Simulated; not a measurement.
A first try at an active-space calculation of GeH4P (charge -1), SMILES [PH2][GeH2-], using the Python package of the program (0.2.0).

Input file `geh4p.xyz`:
```text
6

P    -1.20460   -0.26820    0.60800
Ge    1.03870    0.11380    0.40130
H    -1.56050    1.11710    0.35350
H    -1.35880   -0.67640   -0.77760
H     1.78370   -1.24080    0.28890
H     1.30140    0.95450   -0.87410
```

Notebook, run cell by cell (the value of a cell's last expression is shown):

```python
import dft as az
```

```python
SETTINGS = {
    "basis_set": "def2-SVP",
    "net_charge": -1,
}

mol = az.Crystal.molecule_from_extxyz("geh4p.xyz")

model = (
    mol.calculation()
    .basis(gaussian=SETTINGS["basis_set"])
    .charge(SETTINGS["net_charge"])
    .correlation(active_electrons=4, active_orbitals=5)
)
for method in [None, "sc_nevpt2"]:
    summary = (model if method is None else model.correlation(method)).run(threads=1, pin="off").report
    space = summary["configurations"]
    state = space["states"][0]
    print(method or "casscf", f"total {summary['energy_ev'] / 27.211386246:.6f} Ha, active-space state {state['energy']['hartree']:.6f} Ha, mean field {summary['reference_energy_ev'] / 27.211386246:.6f} Ha")
    print("  determinants", state["n_determinants"], " natural occupations", [round(n, 3) for n in space["natural_occupations"]])
print("effectively unpaired electrons, sum of min(n, 2 - n):", round(sum(min(n, 2 - n) for n in space["natural_occupations"]), 3))
```

    Traceback (most recent call last):
      File "<cell 2>", line 18, in <module>
        print(method or "casscf", f"total {summary['energy_ev'] / 27.211386246:.6f} Ha, active-space state {state['energy']['hartree']:.6f} Ha, mean field {summary['reference_energy_ev'] / 27.211386246:.6f} Ha")
                                           ~~~~~~~^^^^^^^^^^^^^
    KeyError: 'energy_ev'

Why does it end like this?

The fault: the report has no such key (the free energy stands under free_energy_ev). The change:

```diff
--- before
+++ after
@@
     state = space["states"][0]
-    print(method or "casscf", f"total {summary['energy_ev'] / 27.211386246:.6f} Ha, active-space state {state['energy']['hartree']:.6f} Ha, mean field {summary['reference_energy_ev'] / 27.211386246:.6f} Ha")
+    print(method or "casscf", f"total {summary['free_energy_ev'] / 27.211386246:.6f} Ha, active-space state {state['energy']['hartree']:.6f} Ha, mean field {summary['reference_energy_ev'] / 27.211386246:.6f} Ha")
     print("  determinants", state["n_determinants"], " natural occupations", [round(n, 3) for n in space["natural_occupations"]])
```

Notebook, run cell by cell (the value of a cell's last expression is shown):

(earlier cells as before)

**Cell 2**
```python
SETTINGS = {
    "basis_set": "def2-SVP",
    "net_charge": -1,
}

mol = az.Crystal.molecule_from_extxyz("geh4p.xyz")

model = (
    mol.calculation()
    .basis(gaussian=SETTINGS["basis_set"])
    .charge(SETTINGS["net_charge"])
    .correlation(active_electrons=4, active_orbitals=5)
)
for method in [None, "sc_nevpt2"]:
    summary = (model if method is None else model.correlation(method)).run(threads=1, pin="off").report
    space = summary["configurations"]
    state = space["states"][0]
    print(method or "casscf", f"total {summary['free_energy_ev'] / 27.211386246:.6f} Ha, active-space state {state['energy']['hartree']:.6f} Ha, mean field {summary['reference_energy_ev'] / 27.211386246:.6f} Ha")
    print("  determinants", state["n_determinants"], " natural occupations", [round(n, 3) for n in space["natural_occupations"]])
print("effectively unpaired electrons, sum of min(n, 2 - n):", round(sum(min(n, 2 - n) for n in space["natural_occupations"]), 3))
```
Output:
```text
casscf total -2418.061880 Ha, active-space state -2418.061880 Ha, mean field -2418.025183 Ha
  determinants 100  natural occupations [1.977, 1.97, 0.024, 0.022, 0.007]
RunWarning: the results are in doubt because another end's mean lies 0.230 eV lower, and its corrected mean 0.005 eV higher
sc_nevpt2 total -2418.389228 Ha, active-space state -2418.053412 Ha, mean field -2418.025183 Ha
  determinants 100  natural occupations [1.98, 1.972, 0.022, 0.02, 0.006]
effectively unpaired electrons, sum of min(n, 2 - n): 0.097
```

Reading the output:
- Total energies depend on the basis set; only differences at equal settings carry meaning.
- Warnings are shown shortened and without file and line.
- The geometry is a force-field or estimated start, not a minimum of this method, and the basis set is short of its limit. The active space starts as a window about the frontier orbitals and is then optimised, not chosen by chemistry.
- Anions want diffuse functions, which this basis lacks.
- Finished in 44 s on 1 thread of AMD EPYC 7B13 (Zen 3) (shared host), peak memory 0.24 GiB.

(Lines on the test bed's own set-up are left out of the output.)
